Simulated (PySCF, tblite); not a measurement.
# C₅H₁₃GeP: geometry, infrared bands and NMR shifts

Wanted: the infrared bands and NMR shifts of C₅H₁₃GeP (`C[C@@H]1CCC[P]1[GeH3]`), by calculation.

Computed with tblite 0.8.0 and PySCF 2.14.0, with density-fitted response routines of our own, on a single molecule in the gas phase. Atoms count from 0, in the outputs and in this text.

### Step 1. The starting structure

20 atoms, charge 0, multiplicity 1; geometry from: force field or distance geometry start.

Bonds of the start (Å): C0–C1 1.50, C1–C2 1.47, C2–C3 1.47, C3–C4 1.47, C4–P5 1.87, P5–Ge6 2.27, P5–C1 1.87, C0–H7 1.12, C0–H8 1.11, C0–H9 1.13, C1–H10 1.12, C2–H11 1.13, C2–H12 1.13, C3–H13 1.12, C3–H14 1.12, C4–H15 1.10, C4–H16 1.12, Ge6–H17 1.55, Ge6–H18 1.54, Ge6–H19 1.54.

### Step 2. Geometry optimisation with GFN2-xTB

The job: settings as JSON, then the geometry in Å.

```
{"job": {"kind": "relax", "xc": "GFN2-xTB", "basis": "xTB"}, "charge": 0, "multiplicity": 1}
C     -0.985200    -2.045300    -0.134400
C     -0.559700    -0.669700     0.294900
C     -1.589500     0.375600     0.232500
C     -1.062100     1.741000     0.143000
C      0.343500     1.810000    -0.297900
P      0.670400     0.069100    -0.900600
Ge     2.736800    -0.609100    -0.251900
H     -0.639900    -2.750100     0.661500
H     -0.542200    -2.363900    -1.096700
H     -2.109100    -2.110500    -0.199900
H     -0.089900    -0.666200     1.312500
H     -2.267500     0.178700    -0.643500
H     -2.254300     0.278800     1.142200
H     -1.216300     2.255300     1.124300
H     -1.676800     2.324700    -0.582300
H      0.546900     2.517500    -1.110600
H      1.020600     1.955300     0.579300
H      2.779000    -0.868500     1.279800
H      3.124200    -1.906300    -0.992600
H      3.765700     0.494200    -0.562800
```

Launch:

```sh
$ OMP_NUM_THREADS=1 python probes_run.py task.json out
```

This one command runs all jobs of the session in turn.

Log:

```text
step      E/eV     max force
  0    -591.91965    3.858
  1    -592.32671    1.276
  2    -592.40501    0.862
  3    -592.49551    0.464
  4    -592.51551    0.454
  5    -592.53743    0.306
  6    -592.54978    0.329
  7    -592.56085    0.216
  8    -592.56665    0.190
  9    -592.57084    0.178
 10    -592.57377    0.159
 11    -592.57644    0.122
 12    -592.57913    0.115
 13    -592.58209    0.118
 14    -592.58495    0.103
 15    -592.58725    0.102
 16    -592.58887    0.098
 17    -592.59027    0.092
 18    -592.59170    0.094
 19    -592.59315    0.111
 20    -592.59456    0.117
 21    -592.59598    0.085
 22    -592.59749    0.101
 23    -592.59912    0.100
 24    -592.60076    0.101
 25    -592.60223    0.085
 26    -592.60343    0.082
 27    -592.60454    0.087
 28    -592.60579    0.089
 29    -592.60720    0.099
 30    -592.60856    0.077
 31    -592.60973    0.074
 32    -592.61072    0.076
 33    -592.61170    0.078
 34    -592.61268    0.070
 35    -592.61356    0.060
 36    -592.61434    0.059
 37    -592.61515    0.069
 38    -592.61616    0.075
 39    -592.61737    0.089
 40    -592.61871    0.087
 41    -592.62023    0.097
 42    -592.62219    0.134
 43    -592.62488    0.148
 44    -592.62850    0.154
 45    -592.63359    0.192
 46    -592.64148    0.354
 47    -592.62220    0.853
 48    -592.65765    0.459
 49    -592.66933    0.359
 50    -592.67377    0.641
 51    -592.68630    0.130
 52    -592.69112    0.114
 53    -592.69809    0.297
 54    -592.70178    0.148
 55    -592.70437    0.145
 56    -592.71122    0.117
 57    -592.71490    0.117
 58    -592.71760    0.092
 59    -592.71904    0.094
 60    -592.71989    0.075
 61    -592.72057    0.069
 62    -592.72165    0.073
 63    -592.72232    0.082
 64    -592.72286    0.064
 65    -592.72334    0.042
 66    -592.72389    0.040
 67    -592.72443    0.036
 68    -592.72490    0.039
 69    -592.72532    0.051
 70    -592.72577    0.055
 71    -592.72634    0.061
 72    -592.72712    0.056
 73    -592.72806    0.070
 74    -592.72895    0.073
 75    -592.72963    0.066
 76    -592.73017    0.075
 77    -592.73063    0.062
 78    -592.73124    0.063
 79    -592.73194    0.062
 80    -592.73267    0.067
 81    -592.73362    0.062
 82    -592.73510    0.076
 83    -592.73681    0.075
 84    -592.73822    0.086
 85    -592.73949    0.097
 86    -592.74113    0.103
 87    -592.74377    0.103
 88    -592.74754    0.123
 89    -592.75135    0.115
 90    -592.74692    0.406
 91    -592.75503    0.107
 92    -592.75613    0.091
 93    -592.75834    0.098
 94    -592.76013    0.116
 95    -592.76249    0.121
 96    -592.76464    0.152
 97    -592.76719    0.112
 98    -592.77021    0.092
 99    -592.77342    0.153
100    -592.77647    0.175
101    -592.77982    0.144
102    -592.77975    0.270
103    -592.78437    0.166
104    -592.78800    0.118
105    -592.79203    0.095
106    -592.80056    0.094
107    -592.80310    0.116
108    -592.80446    0.123
109    -592.80617    0.110
110    -592.80841    0.095
111    -592.81096    0.137
112    -592.81351    0.128
113    -592.81604    0.132
114    -592.81859    0.137
115    -592.82152    0.154
116    -592.82550    0.129
117    -592.82901    0.129
118    -592.83148    0.106
119    -592.83350    0.132
120    -592.83567    0.118
121    -592.83806    0.115
122    -592.84040    0.112
123    -592.84262    0.115
124    -592.84479    0.107
125    -592.84693    0.128
126    -592.84912    0.141
127    -592.85138    0.137
128    -592.85352    0.170
129    -592.85606    0.127
130    -592.85921    0.151
131    -592.86310    0.114
132    -592.86528    0.123
133    -592.86800    0.100
134    -592.87028    0.100
135    -592.87192    0.092
136    -592.87352    0.096
137    -592.87506    0.086
138    -592.87675    0.088
139    -592.87888    0.129
140    -592.88155    0.149
141    -592.88438    0.138
142    -592.88686    0.110
143    -592.88884    0.091
144    -592.89006    0.075
145    -592.89125    0.074
146    -592.89248    0.090
147    -592.89372    0.091
148    -592.89490    0.075
149    -592.89591    0.074
150    -592.89676    0.056
151    -592.89735    0.042
152    -592.89770    0.036
153    -592.89792    0.038
154    -592.89814    0.034
155    -592.89839    0.037
156    -592.89860    0.027
157    -592.89873    0.025
158    -592.89883    0.021
159    -592.89890    0.020
160    -592.89897    0.017
161    -592.89902    0.014
162    -592.89906    0.013
163    -592.89910    0.013
164    -592.89913    0.013
165    -592.89916    0.013
166    -592.89918    0.009
```

The steps of the relaxation: (not every step is listed)

| step | energy from step 0 (eV) | largest force (eV/Å) |
| --- | --- | --- |
| 0 | 0.0000 | 3.8577 |
| 1 | -0.4071 | 1.2761 |
| 2 | -0.4854 | 0.8618 |
| 3 | -0.5759 | 0.4642 |
| 4 | -0.5959 | 0.4540 |
| 5 | -0.6178 | 0.3059 |
| 6 | -0.6301 | 0.3295 |
| 7 | -0.6412 | 0.2164 |
| 8 | -0.6470 | 0.1898 |
| 23 | -0.6795 | 0.1003 |
| 38 | -0.6965 | 0.0753 |
| 53 | -0.7784 | 0.2971 |
| 68 | -0.8053 | 0.0395 |
| 83 | -0.8172 | 0.0748 |
| 98 | -0.8506 | 0.0922 |
| 113 | -0.8964 | 0.1316 |
| 128 | -0.9339 | 0.1704 |
| 143 | -0.9692 | 0.0912 |
| 158 | -0.9792 | 0.0215 |
| 161 | -0.9794 | 0.0145 |
| 162 | -0.9794 | 0.0132 |
| 163 | -0.9794 | 0.0127 |
| 164 | -0.9795 | 0.0132 |
| 165 | -0.9795 | 0.0126 |
| 166 | -0.9795 | 0.0094 |

Close pairs (by a distance rule), those that changed most:

| bond | before (Å) | after (Å) | change (Å) |
| --- | --- | --- | --- |
| C1–C2 | 1.469 | 1.530 | +0.061 |
| C2–C3 | 1.466 | 1.522 | +0.056 |
| P5–Ge6 | 2.270 | 2.318 | +0.048 |
| C3–C4 | 1.475 | 1.523 | +0.048 |
| Ge6–H17 | 1.554 | 1.511 | -0.043 |
| Ge6–H18 | 1.543 | 1.503 | -0.040 |
| C2–H12 | 1.131 | 1.092 | -0.039 |
| C0–H9 | 1.128 | 1.089 | -0.039 |

The next job starts from the end point, and lists it.

### Step 3. Harmonic vibrations with GFN2-xTB

The job: settings as JSON, then the geometry in Å.

```
{"job": {"kind": "ir", "xc": "GFN2-xTB", "basis": "xTB"}, "charge": 0, "multiplicity": 1}
C     -1.268168    -2.032589    -0.561888
C     -0.530981    -0.855869     0.064983
C     -1.454944     0.322381     0.379562
C     -0.594670     1.577203     0.435167
C      0.239303     1.568838    -0.839233
P      0.799022    -0.191128    -1.108957
Ge     2.582110    -0.201104     0.372029
H     -0.579855    -2.852479    -0.757823
H     -1.724830    -1.737486    -1.505127
H     -2.051772    -2.391950     0.103786
H     -0.049347    -1.198330     0.989134
H     -2.191895     0.426703    -0.420781
H     -1.990287     0.158894     1.316634
H      0.058948     1.533140     1.310895
H     -1.202470     2.481130     0.506195
H     -0.376464     1.858236    -1.696267
H      1.093044     2.247482    -0.797107
H      2.389867     0.353320     1.764043
H      3.077881    -1.599979     0.611435
H      3.770361     0.544265    -0.169716
```

Log:

```text
mode    cm-1     km/mol
  1      12.6      0.06
  2      66.5      0.30
  3     109.5      0.35
  4     147.8      0.28
  5     215.3      0.20
  6     248.6      0.23
  7     265.2      1.49
  8     338.1     13.55
  9     375.8     18.25
 10     402.2     35.80
 11     438.0      4.36
 12     457.6     19.00
 13     520.2      1.43
 14     644.8      3.15
 15     690.6     21.18
 16     773.6    780.40
 17     819.0      8.01
 18     865.8    117.77
 19     869.9      2.46
 20     874.9    130.44
 21     925.9      0.93
 22     965.9      3.13
 23     981.6      1.02
 24    1015.7      0.49
 25    1055.8      1.96
 26    1077.9      1.38
 27    1103.6      0.69
 28    1133.2      1.22
 29    1169.3      0.92
 30    1202.2      1.90
 31    1247.9     10.81
 32    1255.4      4.52
 33    1276.4      0.97
 34    1314.3      0.49
 35    1330.4      1.59
 36    1411.6      3.18
 37    1453.9      1.29
 38    1480.7      0.81
 39    1490.1      0.46
 40    1495.4      2.44
 41    1497.8      2.36
 42    1873.7    204.11
 43    1974.5    492.83
 44    2008.8    490.96
 45    2886.1     19.03
 46    2936.8      5.80
 47    2951.6     21.48
 48    2965.9     31.07
 49    2968.4     57.63
 50    2974.9     34.86
 51    2981.7     59.62
 52    3011.7     50.71
 53    3019.3     29.70
 54    3027.4     15.55
```

Which atoms move in the most intense modes:

| cm⁻¹ | km/mol | atoms |
| --- | --- | --- |
| 774 | 780.4 | H19 34 %, H18 32 %, H17 29 % |
| 866 | 117.8 | H19 50 %, H17 23 %, H18 21 % |
| 875 | 130.4 | H18 45 %, H17 41 %, H19 11 % |
| 1874 | 204.1 | H17 64 %, H19 19 %, H18 16 % |
| 1974 | 492.8 | H19 36 %, H17 34 %, H18 28 % |
| 2009 | 491.0 | H18 54 %, H19 44 % |
| 2968 | 57.6 | H11 39 %, H16 26 %, H13 13 %, H12 10 % |
| 2982 | 59.6 | H12 52 %, H14 28 %, H11 12 % |

### Step 4. Nuclear shieldings: PBE0/pcSseg-1

The job, as its differences from that of step 3:

```diff
@@ -1,2 +1,2 @@
-{"job": {"kind": "ir", "xc": "GFN2-xTB", "basis": "xTB"}, "charge": 0, "multiplicity": 1}
+{"job": {"kind": "nmr", "xc": "PBE0", "basis": "pcSseg-1"}, "charge": 0, "multiplicity": 1}
 C     -1.268168    -2.032589    -0.561888
```

Level: GIAO PBE0/pcSseg-1 NMR shielding, non-relativistic, gas phase.

Log:

```text
coarse grid: 71864 points
cycle   1  E = -2615.7495697570  dE = -4.845e-02  |g| = 8.998e-01  |ddm| = 4.044e+00
cycle   2  E = -2615.7167966527  dE =  3.277e-02  |g| = 9.249e-01  |ddm| = 1.022e+00
cycle   3  E = -2615.8188487489  dE = -1.021e-01  |g| = 1.180e-01  |ddm| = 7.260e-01
cycle   4  E = -2615.8217888411  dE = -2.940e-03  |g| = 4.405e-02  |ddm| = 1.916e-01
cycle   5  E = -2615.8222675125  dE = -4.787e-04  |g| = 6.629e-03  |ddm| = 5.095e-02
cycle   6  E = -2615.8222767194  dE = -9.207e-06  |g| = 1.912e-03  |ddm| = 9.667e-03
final grid: 150840 points
cycle   7  E = -2615.8222925369  dE =  3.975e-07  |g| = 2.404e-03  |ddm| = 7.285e-03
cycle   8  E = -2615.8222913559  dE =  1.181e-06  |g| = 3.277e-03  |ddm| = 7.683e-03
cycle   9  E = -2615.8222941806  dE = -2.825e-06  |g| = 2.565e-04  |ddm| = 4.097e-03
cycle  10  E = -2615.8222941964  dE = -1.576e-08  |g| = 3.631e-05  |ddm| = 3.836e-04
cycle  11  E = -2615.8222941967  dE = -2.869e-10  |g| = 5.252e-06  |ddm| = 4.034e-05
converged SCF energy = -2615.8222941967

GIAO shielding tensors (ppm)
atom      isotropic    diamagn.    paramagn.     s11        s22        s33       span
  0 C      162.267     244.879     -82.612    149.500    153.901    183.400     33.900
  1 C      148.846     250.995    -102.149    118.352    161.103    167.084     48.732
  2 C      143.883     248.281    -104.398    114.497    153.484    163.669     49.171
  3 C      151.663     248.294     -96.631    123.451    163.541    167.997     44.545
  4 C      159.104     253.706     -94.601    133.756    162.558    180.999     47.243
  5 P      410.042     966.485    -556.443    297.901    424.268    507.959    210.058
  6 Ge    1587.564    2756.936   -1169.372   1492.505   1543.124   1727.063    234.557
  7 H       30.132      29.093       1.038     24.598     28.440     37.356     12.758
  8 H       30.731      29.676       1.055     26.747     28.852     36.595      9.848
  9 H       30.225      28.755       1.470     25.018     27.420     38.236     13.218
 10 H       29.281      33.287      -4.006     23.879     30.618     33.345      9.466
 11 H       30.690      32.212      -1.522     25.669     29.460     36.942     11.273
 12 H       29.387      31.059      -1.673     24.770     27.011     36.379     11.609
 13 H       29.781      31.615      -1.834     25.227     28.772     35.344     10.118
 14 H       29.563      29.857      -0.294     23.919     26.662     38.107     14.188
 15 H       29.779      31.339      -1.560     24.389     27.028     37.921     13.531
 16 H       29.872      31.311      -1.439     24.532     28.079     37.005     12.473
 17 H       27.964      29.950      -1.986     20.652     24.437     38.802     18.151
 18 H       28.210      29.750      -1.540     21.346     23.045     40.240     18.894
 19 H       28.186      29.588      -1.402     21.228     22.422     40.908     19.681
```

Wall time 43 s (1 thread of Arm Neoverse V1, shared host); peak memory 1.1 GiB.

The references, computed at this level on geometries of the same kind, shield at (ppm): ¹H TMS 31.72, ¹³C TMS 186.9, ³¹P H3PO4 318.4, ⁷³Ge GeMe4 1331. Their shielding less the atom's gives the shift. The references are single molecules in the gas phase, so shifts against H2O, NH3, PH3, H3PO4 or CFCl3 are not on the usual liquid scales and can be off by tens of ppm. Atoms listed in one row are averaged.

| atoms | environment | σ (ppm) | δ (ppm) |
| --- | --- | --- | --- |
| C2 | sp3 CH2 in a ring | 143.9 | 43.0 |
| C1 | sp3 CH bonded to P | 148.8 | 38.1 |
| C3 | sp3 CH2 in a ring | 151.7 | 35.3 |
| C4 | sp3 CH2 bonded to P | 159.1 | 27.8 |
| C0 | methyl carbon | 162.3 | 24.7 |
| H17, H18, H19 | hydrogen on a germanium bonded to P | 28.12 | 3.60 |
| H10 | hydrogen on an sp3 CH bonded to P | 29.28 | 2.44 |
| H12 | hydrogen on an sp3 CH2 in a ring | 29.39 | 2.33 |
| H14 | hydrogen on an sp3 CH2 in a ring | 29.56 | 2.15 |
| H15 | hydrogen on an sp3 CH2 bonded to P | 29.78 | 1.94 |
| H13 | hydrogen on an sp3 CH2 in a ring | 29.78 | 1.94 |
| H16 | hydrogen on an sp3 CH2 bonded to P | 29.87 | 1.85 |
| H7, H8, H9 | hydrogen on a methyl carbon | 30.36 | 1.35 |
| H11 | hydrogen on an sp3 CH2 in a ring | 30.69 | 1.03 |
| P5 | phosphorus bonded to 2 C, Ge, in a 5-membered ring | 410.0 | -91.7 |
| Ge6 | germanium bonded to P, 3 H | 1588 | -257 |

The run also stored atomic charges by several schemes (e):

| atoms | Mulliken | IAO | Hirshfeld | ESP fit |
| --- | --- | --- | --- | --- |
| C0 | -0.18 | -0.41 | -0.13 | -0.81 |
| C1 | -0.56 | -0.25 | -0.06 | 0.63 |
| C2 | -0.14 | -0.26 | -0.07 | -0.09 |
| C3 | -0.20 | -0.25 | -0.07 | -0.23 |
| C4 | -0.43 | -0.43 | -0.11 | 0.09 |
| P5 | 0.17 | 0.21 | 0.07 | -0.44 |
| Ge6 | 0.02 | 0.26 | 0.22 | 0.36 |

Mayer bond orders: C0–C1 1.03, C1–C2 0.97, C2–C3 1.03, C3–C4 1.01, C4–P5 0.95, P5–Ge6 0.94, P5–C1 0.91.

Ring of atoms C1, C2, C3, C4, P5: NICS(0) -6.3, NICS(1) -4.3, NICS(1)zz -3.9 ppm (means of both faces).

### Step 5. Results

| quantity | value |
| --- | --- |
| strongest single infrared mode (GFN2-xTB) | 774 cm⁻¹, 780 km/mol |
| zero-point energy (GFN2-xTB) | 100.9 kcal/mol |
| ¹³C shifts against TMS (PBE0/pcSseg-1) | 43.0, 38.1, 35.3, 27.8, 24.7 ppm |
| ¹H shifts against TMS (PBE0/pcSseg-1, means over atoms taken as alike) | 3.60, 2.44, 2.33, 2.15, 1.94, 1.94, 1.85, 1.35, 1.03 ppm |
| ³¹P shifts against H3PO4 (PBE0/pcSseg-1) | -91.7 ppm |
| ⁷³Ge shifts against GeMe4 (PBE0/pcSseg-1) | -257 ppm |

In words: Relaxing lowered the energy by 0.980 eV in 166 steps; the close pair that moved most is C1–C2, from 1.469 to 1.530 Å. No mode is imaginary among the 54: a minimum at this level. The strongest single mode, at 774 cm⁻¹, has its largest shares on H19, H18 and H17 (the list is cut at 3 atoms). Unscaled tight-binding wavenumbers are off by several per cent, some by more. Its intensities can rank the bands wrongly. At PBE0/pcSseg-1: The largest span, 235 ppm, is at Ge6, where the paramagnetic term is -1169 ppm. Spin-orbit coupling is left out, which matters for shieldings and couplings at and beside the heavy atoms.
